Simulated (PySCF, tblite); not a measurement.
# C6H11BrOSi: geometry, infrared bands and NMR shifts

Wanted: the infrared bands and NMR shifts of C6H11BrOSi (`C=C[SiH2]C/C(=C/Br)OC`), by calculation.

Computed with tblite 0.8.0 and PySCF 2.14.0, with density-fitted response routines of our own, on a single molecule in the gas phase. Atoms are numbered from 0 throughout.

### 1 The starting structure

20 atoms, charge 0, multiplicity 1; geometry from: force field or distance geometry start.

Bonds of the start (Å): C0–C1 1.36, C1–Si2 1.83, Si2–C3 1.84, C3–C4 1.48, C4–C5 1.32, C5–Br6 1.89, C4–O7 1.37, O7–C8 1.38, C0–H9 1.08, C0–H10 1.08, C1–H11 1.08, Si2–H12 1.47, Si2–H13 1.48, C3–H14 1.13, C3–H15 1.11, C5–H16 1.11, C8–H17 1.13, C8–H18 1.10, C8–H19 1.13.

### 2 Geometry optimisation with GFN2-xTB

Job settings and geometry (Å):

```
{"job": {"kind": "relax", "xc": "GFN2-xTB", "basis": "xTB"}, "charge": 0, "multiplicity": 1}
C      3.964000     0.254200    -0.577900
C      2.698400     0.662200    -0.287800
Si     1.423600    -0.648700    -0.235400
C      0.066900    -0.350100     0.973800
C     -1.232900     0.073700     0.395200
C     -1.702800     1.242700     0.773200
Br    -3.322700     1.968100     0.135100
O     -1.821000    -0.771100    -0.503600
C     -3.086900    -0.658400    -1.051900
H      4.728900     1.019800    -0.599800
H      4.156600    -0.790400    -0.780800
H      2.473000     1.693200    -0.071000
H      0.804300    -0.745100    -1.567900
H      2.080100    -1.955200     0.003600
H     -0.125600    -1.326400     1.513800
H      0.382400     0.335800     1.784000
H     -1.133700     1.846300     1.504100
H     -3.369900    -1.521600    -1.722800
H     -3.902600    -0.534700    -0.327900
H     -3.085200     0.216500    -1.768700
```

On the command line:

```bash
> OMP_NUM_THREADS=1 python probes_run.py task.json out
```

One launch serves the whole session: the jobs run in the order shown.

The program printed:

```text
step      E/eV     max force
  0    -768.20267    2.520
  1    -768.50618    1.809
  2    -768.61243    1.138
  3    -768.70348    0.904
  4    -768.84550    0.579
  5    -768.86676    0.440
  6    -768.88823    0.385
  7    -768.89952    0.287
  8    -768.90868    0.231
  9    -768.91514    0.183
 10    -768.92035    0.151
 11    -768.92488    0.152
 12    -768.92912    0.176
 13    -768.93296    0.185
 14    -768.93615    0.143
 15    -768.93861    0.162
 16    -768.94059    0.120
 17    -768.94244    0.112
 18    -768.94453    0.113
 19    -768.94684    0.137
 20    -768.94906    0.150
 21    -768.95105    0.107
 22    -768.95284    0.088
 23    -768.95433    0.093
 24    -768.95548    0.083
 25    -768.95629    0.077
 26    -768.95693    0.058
 27    -768.95770    0.083
 28    -768.95870    0.092
 29    -768.95981    0.095
 30    -768.96089    0.086
 31    -768.96200    0.082
 32    -768.96325    0.108
 33    -768.96462    0.112
 34    -768.96567    0.072
 35    -768.96620    0.046
 36    -768.96651    0.048
 37    -768.96684    0.054
 38    -768.96721    0.057
 39    -768.96752    0.039
 40    -768.96772    0.025
 41    -768.96788    0.030
 42    -768.96810    0.046
 43    -768.96841    0.060
 44    -768.96880    0.055
 45    -768.96915    0.043
 46    -768.96940    0.034
 47    -768.96959    0.029
 48    -768.96977    0.033
 49    -768.96993    0.023
 50    -768.97005    0.022
 51    -768.97016    0.022
 52    -768.97031    0.034
 53    -768.97050    0.041
 54    -768.97074    0.036
 55    -768.97099    0.035
 56    -768.97128    0.038
 57    -768.97161    0.041
 58    -768.97200    0.050
 59    -768.97236    0.044
 60    -768.97268    0.033
 61    -768.97297    0.039
 62    -768.97328    0.045
 63    -768.97356    0.044
 64    -768.97379    0.035
 65    -768.97396    0.028
 66    -768.97413    0.027
 67    -768.97430    0.026
 68    -768.97444    0.025
 69    -768.97455    0.022
 70    -768.97464    0.032
 71    -768.97476    0.034
 72    -768.97492    0.027
 73    -768.97504    0.024
 74    -768.97512    0.021
 75    -768.97522    0.023
 76    -768.97530    0.020
 77    -768.97535    0.016
 78    -768.97539    0.015
 79    -768.97542    0.016
 80    -768.97546    0.017
 81    -768.97552    0.020
 82    -768.97559    0.019
 83    -768.97567    0.019
 84    -768.97577    0.022
 85    -768.97588    0.021
 86    -768.97598    0.023
 87    -768.97609    0.023
 88    -768.97621    0.026
 89    -768.97633    0.026
 90    -768.97643    0.020
 91    -768.97652    0.020
 92    -768.97661    0.021
 93    -768.97673    0.034
 94    -768.97689    0.036
 95    -768.97705    0.023
 96    -768.97718    0.024
 97    -768.97729    0.025
 98    -768.97740    0.029
 99    -768.97753    0.028
100    -768.97766    0.025
101    -768.97778    0.021
102    -768.97793    0.033
103    -768.97816    0.046
104    -768.97845    0.045
105    -768.97873    0.033
106    -768.97892    0.030
107    -768.97903    0.033
108    -768.97917    0.033
109    -768.97943    0.039
110    -768.97997    0.049
111    -768.98039    0.045
112    -768.98087    0.059
113    -768.98140    0.059
114    -768.98200    0.050
115    -768.98266    0.050
116    -768.98324    0.050
117    -768.98322    0.116
118    -768.98411    0.060
119    -768.98456    0.054
120    -768.98546    0.064
121    -768.98618    0.062
122    -768.98673    0.072
123    -768.98718    0.045
124    -768.98749    0.048
125    -768.98780    0.047
126    -768.98813    0.050
127    -768.98851    0.050
128    -768.98881    0.041
129    -768.98908    0.045
130    -768.98938    0.053
131    -768.98969    0.063
132    -768.98999    0.063
133    -768.99026    0.042
134    -768.99048    0.039
135    -768.99071    0.040
136    -768.99092    0.040
137    -768.99115    0.028
138    -768.99133    0.026
139    -768.99144    0.025
140    -768.99152    0.017
141    -768.99159    0.016
142    -768.99170    0.020
143    -768.99180    0.025
144    -768.99190    0.023
145    -768.99200    0.023
146    -768.99211    0.022
147    -768.99227    0.034
148    -768.99247    0.034
149    -768.99269    0.031
150    -768.99291    0.031
151    -768.99315    0.035
152    -768.99341    0.044
153    -768.99368    0.039
154    -768.99395    0.039
155    -768.99420    0.033
156    -768.99448    0.037
157    -768.99486    0.048
158    -768.99532    0.050
159    -768.99575    0.044
160    -768.99609    0.037
161    -768.99636    0.041
162    -768.99664    0.036
163    -768.99693    0.048
164    -768.99729    0.040
165    -768.99762    0.044
166    -768.99805    0.041
167    -768.99857    0.051
168    -768.99910    0.044
169    -768.99960    0.043
170    -769.00010    0.056
171    -769.00059    0.047
172    -769.00115    0.058
173    -769.00153    0.051
174    -769.00151    0.102
175    -769.00237    0.051
176    -769.00275    0.051
177    -769.00353    0.064
178    -769.00414    0.071
179    -769.00480    0.069
180    -769.00546    0.061
181    -769.00646    0.079
182    -769.00786    0.106
183    -769.00934    0.101
184    -769.01030    0.098
185    -769.01104    0.064
186    -769.01172    0.113
187    -769.01238    0.057
188    -769.01284    0.059
189    -769.01339    0.056
190    -769.01383    0.060
191    -769.01419    0.052
192    -769.01446    0.030
193    -769.01469    0.039
194    -769.01490    0.034
195    -769.01508    0.026
196    -769.01527    0.028
197    -769.01540    0.034
198    -769.01554    0.026
199    -769.01568    0.034
200    -769.01586    0.031
201    -769.01606    0.031
202    -769.01620    0.036
203    -769.01631    0.039
204    -769.01643    0.026
205    -769.01655    0.031
206    -769.01670    0.032
207    -769.01685    0.033
208    -769.01707    0.033
209    -769.01723    0.042
210    -769.01746    0.038
211    -769.01760    0.042
212    -769.01778    0.025
213    -769.01793    0.033
214    -769.01805    0.025
215    -769.01817    0.032
216    -769.01829    0.029
217    -769.01840    0.021
218    -769.01848    0.023
219    -769.01853    0.028
220    -769.01861    0.024
221    -769.01869    0.015
222    -769.01876    0.017
223    -769.01880    0.014
224    -769.01884    0.015
225    -769.01887    0.009
```

Step by step: (not every step is listed)

```csv
step,energy from step 0 (eV),largest force (eV/Å)
0,0.0000,2.5202
1,-0.3035,1.8087
2,-0.4098,1.1379
3,-0.5008,0.9038
4,-0.6428,0.5786
5,-0.6641,0.4400
6,-0.6856,0.3846
7,-0.6969,0.2869
8,-0.7060,0.2309
29,-0.7571,0.0951
50,-0.7674,0.0220
71,-0.7721,0.0342
92,-0.7739,0.0212
113,-0.7787,0.0586
134,-0.7878,0.0394
155,-0.7915,0.0328
176,-0.8001,0.0506
197,-0.8127,0.0341
218,-0.8158,0.0229
220,-0.8159,0.0237
221,-0.8160,0.0152
222,-0.8161,0.0169
223,-0.8161,0.0140
224,-0.8162,0.0148
225,-0.8162,0.0095
```

Close pairs (by a distance rule), those that changed most:

```csv
bond,before (Å),after (Å),change (Å)
Si2–C3,1.842,1.920,+0.079
C1–Si2,1.829,1.882,+0.053
C3–H14,1.132,1.089,-0.043
C8–H17,1.129,1.089,-0.040
C8–H19,1.131,1.092,-0.039
C0–C1,1.361,1.324,-0.037
C5–H16,1.106,1.076,-0.030
O7–C8,1.384,1.410,+0.026
```

The next job starts from the end point, and lists it.

### 3 Infrared spectrum with GFN2-xTB

Job settings and geometry (Å):

```
{"job": {"kind": "ir", "xc": "GFN2-xTB", "basis": "xTB"}, "charge": 0, "multiplicity": 1}
C      3.178457     0.901616    -0.648637
C      1.965464     0.399042    -0.821653
Si     1.377316    -1.272425    -0.186075
C      0.023461    -0.943801     1.135564
C     -1.042667    -0.073002     0.550924
C     -1.191876     1.169809     1.006559
Br    -2.375866     2.558258     0.441391
O     -1.673322    -0.752669    -0.435719
C     -2.707887    -0.165364    -1.193111
H      3.467517     1.871188    -1.025679
H      3.943822     0.359678    -0.117245
H      1.242655     0.996475    -1.366680
H      0.806416    -2.059933    -1.280697
H      2.465215    -1.996435     0.479418
H     -0.425141    -1.893646     1.422391
H      0.445650    -0.486871     2.026797
H     -0.567549     1.514823     1.811829
H     -3.028188    -0.941221    -1.887424
H     -3.553586     0.125432    -0.566075
H     -2.355039     0.699725    -1.758609
```

The program printed:

```text
mode    cm-1     km/mol
  1     -10.7      0.08
  2      17.0      0.08
  3      40.3      0.05
  4      78.3      6.88
  5      91.4      3.54
  6     142.2      0.60
  7     183.0      1.42
  8     223.2      2.05
  9     269.2      0.05
 10     283.8      1.42
 11     292.7      1.91
 12     302.4      0.85
 13     454.1     23.77
 14     486.7      8.81
 15     500.7     25.06
 16     555.1     26.11
 17     595.9     15.25
 18     667.2     54.98
 19     690.7     81.60
 20     706.6     26.05
 21     709.2      3.73
 22     758.2     62.29
 23     763.3    281.26
 24     799.5    181.01
 25     894.7     99.89
 26     922.6     16.80
 27    1007.5      7.06
 28    1026.3     17.47
 29    1071.2      5.43
 30    1111.4      8.30
 31    1112.2      8.47
 32    1160.9     30.71
 33    1173.9     50.76
 34    1202.7     76.61
 35    1274.7      3.73
 36    1289.8     61.75
 37    1402.8      1.65
 38    1419.3      2.64
 39    1453.0      5.83
 40    1474.2     13.07
 41    1480.6     18.05
 42    1667.4     13.26
 43    1676.9    119.75
 44    2235.6    380.30
 45    2257.2    227.55
 46    2971.3     22.99
 47    2977.7     29.93
 48    2997.2     23.49
 49    3019.3     36.83
 50    3022.7      8.38
 51    3023.3     34.64
 52    3075.0     32.37
 53    3104.2     40.24
 54    3110.6     15.31
```

The strongest bands and the atoms that carry them (share of the mass-weighted mode):

```csv
cm⁻¹,km/mol,atoms
691,81.6,"H13 28 %, C1 27 %, H12 15 %"
763,281.3,"H13 42 %, H12 42 %"
800,181.0,"C3 20 %, H14 19 %, Si2 17 %, H15 13 %"
895,99.9,"C5 22 %, O7 20 %, C3 11 %"
1203,76.6,"H15 32 %, C3 30 %, H14 22 %"
1677,119.8,"C4 59 %, C5 35 %"
2236,380.3,H13 95 %
2257,227.6,H12 96 %
```

### 4 Nuclear shieldings: PBE0/pcSseg-1

Same as in step 3 but for these lines:

```diff
@@ -1,2 +1,2 @@
-{"job": {"kind": "ir", "xc": "GFN2-xTB", "basis": "xTB"}, "charge": 0, "multiplicity": 1}
+{"job": {"kind": "nmr", "xc": "PBE0", "basis": "pcSseg-1"}, "charge": 0, "multiplicity": 1}
 C      3.178457     0.901616    -0.648637
```

With the program's defaults for keys left out, this is: GIAO PBE0/pcSseg-1 NMR shielding, non-relativistic, gas phase.

The program printed:

```text
coarse grid: 77200 points
cycle   1  E = -3172.8861927199  dE = -2.124e-01  |g| = 8.788e-01  |ddm| = 4.122e+00
cycle   2  E = -3172.8480197662  dE =  3.817e-02  |g| = 8.113e-01  |ddm| = 1.061e+00
cycle   3  E = -3172.9457260100  dE = -9.771e-02  |g| = 2.828e-01  |ddm| = 8.344e-01
cycle   4  E = -3172.9592299548  dE = -1.350e-02  |g| = 8.114e-02  |ddm| = 2.582e-01
cycle   5  E = -3172.9605697546  dE = -1.340e-03  |g| = 2.155e-02  |ddm| = 8.227e-02
cycle   6  E = -3172.9606770186  dE = -1.073e-04  |g| = 6.142e-03  |ddm| = 2.198e-02
cycle   7  E = -3172.9606857143  dE = -8.696e-06  |g| = 1.071e-03  |ddm| = 5.674e-03
final grid: 162552 points
cycle   8  E = -3172.9607322775  dE =  5.125e-08  |g| = 1.263e-03  |ddm| = 3.192e-03
cycle   9  E = -3172.9607319434  dE =  3.340e-07  |g| = 1.696e-03  |ddm| = 2.724e-03
cycle  10  E = -3172.9607326881  dE = -7.447e-07  |g| = 2.349e-04  |ddm| = 1.595e-03
cycle  11  E = -3172.9607327007  dE = -1.257e-08  |g| = 4.564e-05  |ddm| = 2.307e-04
cycle  12  E = -3172.9607327011  dE = -3.970e-10  |g| = 1.036e-05  |ddm| = 4.070e-05
converged SCF energy = -3172.9607327011

GIAO shielding tensors (ppm)
atom      isotropic    diamagn.    paramagn.     s11        s22        s33       span
  0 C       43.633     251.843    -208.211    -81.384     49.533    162.749    244.134
  1 C       46.104     262.003    -215.900    -76.543     32.737    182.117    258.660
  2 Si     390.913     881.089    -490.176    359.845    390.669    422.226     62.381
  3 C      158.812     252.594     -93.781    143.557    147.566    185.313     41.756
  4 C       23.490     256.447    -232.957    -80.648     47.722    103.396    184.044
  5 C      101.636     254.023    -152.386     47.311    126.247    131.351     84.040
  6 Br    2234.982    3123.015    -888.034   1739.802   2076.617   2888.526   1148.724
  7 O      215.153     400.253    -185.100    106.165    254.875    284.419    178.254
  8 C      126.915     242.917    -116.002    104.187    107.329    169.229     65.042
  9 H       25.268      29.214      -3.946     21.691     24.599     29.515      7.824
 10 H       25.520      29.831      -4.312     21.689     24.845     30.025      8.336
 11 H       25.088      34.532      -9.444     21.814     24.297     29.153      7.339
 12 H       27.114      29.885      -2.771     23.693     26.346     31.304      7.611
 13 H       27.531      30.001      -2.469     24.308     25.549     32.736      8.428
 14 H       29.832      30.864      -1.032     25.724     28.254     35.516      9.792
 15 H       30.197      32.802      -2.605     26.071     29.991     34.528      8.456
 16 H       27.032      33.050      -6.018     19.797     27.640     33.660     13.863
 17 H       27.765      28.176      -0.411     23.500     26.321     33.475      9.975
 18 H       27.021      28.395      -1.374     21.768     27.795     31.500      9.731
 19 H       27.037      29.728      -2.690     22.249     27.742     31.121      8.871
```

Wall time 70 s (1 thread of Arm Neoverse V1, shared host); peak memory 1.2 GiB.

The references, computed at this level on geometries of the same kind, shield at (ppm): 1H TMS 31.72, 13C TMS 186.9, 29Si TMS 349.2, 17O H2O 336.1, 79Br HBr 2622. Their shielding less the atom's gives the shift. The references are single molecules in the gas phase, so shifts against H2O, NH3, PH3, H3PO4 or CFCl3 are not on the usual liquid scales and can be off by tens of ppm. Atoms listed in one row are averaged.

```csv
atoms,environment,σ (ppm),δ (ppm),δ scaled to CDCl3
C4,alkene carbon bearing oxygen,23.5,163.4,157.6
C0,terminal =CH2 carbon,43.6,143.3,137.9
C1,alkene CH,46.1,140.8,135.5
C5,β carbon of an enol-ether or enamine type C=C,101.6,85.3,66.5
C8,methyl carbon bonded to O,126.9,60.0,56.7
C3,allylic sp3 CH2 bonded to Si,158.8,28.1,25.5
H11,hydrogen on an alkene CH,25.09,6.63,6.36
H9,hydrogen on a terminal =CH2 carbon,25.27,6.45,6.19
H10,hydrogen on a terminal =CH2 carbon,25.52,6.20,5.95
H16,hydrogen on a β carbon of an enol-ether or enamine type C=C,27.03,4.68,4.52
"H17, H18, H19",hydrogen on a methyl carbon bonded to O,27.27,4.44,4.29
"H12, H13",hydrogen on a silicon bonded to 2 C,27.32,4.39,–
"H14, H15",hydrogen on an allylic sp3 CH2 bonded to Si,30.01,1.70,1.71
Si2,"silicon bonded to 2 C, 2 H",390.9,-41.8,–
Br6,bromine bonded to C,2235,387,–
O7,ether oxygen,215.2,120.9,–
```

The scaled column applies a straight-line fit of computed shieldings to shifts measured in CDCl3, with any fitted terms for Cl, Br or S neighbours (root-mean-square error 0.16 ppm for H, 1.9 ppm for C).

Charges from the same density, by scheme (e):

```csv
atoms,Mulliken,IAO,Hirshfeld,ESP fit
C0,-0.15,-0.28,-0.08,-0.34
C1,-0.49,-0.42,-0.14,-0.33
Si2,0.71,0.77,0.34,0.57
C3,-0.44,-0.54,-0.16,-0.53
C4,0.16,0.21,0.07,0.50
C5,-0.17,-0.35,-0.11,-0.60
Br6,-0.14,-0.02,-0.03,-0.03
O7,-0.49,-0.33,-0.09,-0.26
C8,-0.03,-0.21,-0.04,-0.17
```

Mayer bond orders: C0–C1 2.00, C1–Si2 0.90, Si2–C3 0.87, C3–C4 1.03, C4–C5 1.68, C5–Br6 1.03, C4–O7 1.05, O7–C8 0.88.

### 5 Summary of results

| quantity | value |
| --- | --- |
| strongest single infrared mode (GFN2-xTB) | 2236 cm⁻¹, 380 km/mol |
| zero-point energy (GFN2-xTB) | 93.2 kcal/mol |
| 13C shifts against TMS (PBE0/pcSseg-1) | 163.4, 143.3, 140.8, 85.3, 60.0, 28.1 ppm |
| 1H shifts against TMS (PBE0/pcSseg-1, means over atoms taken as alike) | 6.63, 6.45, 6.20, 4.68, 4.44, 4.39, 1.70 ppm |
| 29Si shifts against TMS (PBE0/pcSseg-1) | -41.8 ppm |
| 79Br shifts against HBr (PBE0/pcSseg-1) | 387 ppm |
| 17O shifts against H2O (PBE0/pcSseg-1) | 120.9 ppm |

The optimisation took 225 steps and gained 0.816 eV; among the close pairs (by a distance rule), Si2–C3 changed most, from 1.842 to 1.920 Å. The lowest mode is slightly imaginary (11i cm⁻¹), a soft motion within the noise of the Hessian, so the minimum is not strictly shown. The strongest single mode, at 2236 cm⁻¹, moves mainly H13. Unscaled tight-binding wavenumbers are off by several per cent, some by more. Its intensities can rank the bands wrongly. C5 stands next to heavy halogen, whose spin-orbit shielding this run leaves out, so the computed shift lies too far downfield, most of all for carbon beside Br or I. The most deshielded hydrogen is H11 (hydrogen on an alkene CH), at 6.63 ppm: olefinic region. At PBE0/pcSseg-1: The widest tensor belongs to Br6: span 1149 ppm, with a paramagnetic part of -888 ppm. Spin-orbit coupling is left out, which matters for shieldings and couplings at and beside the heavy atoms.
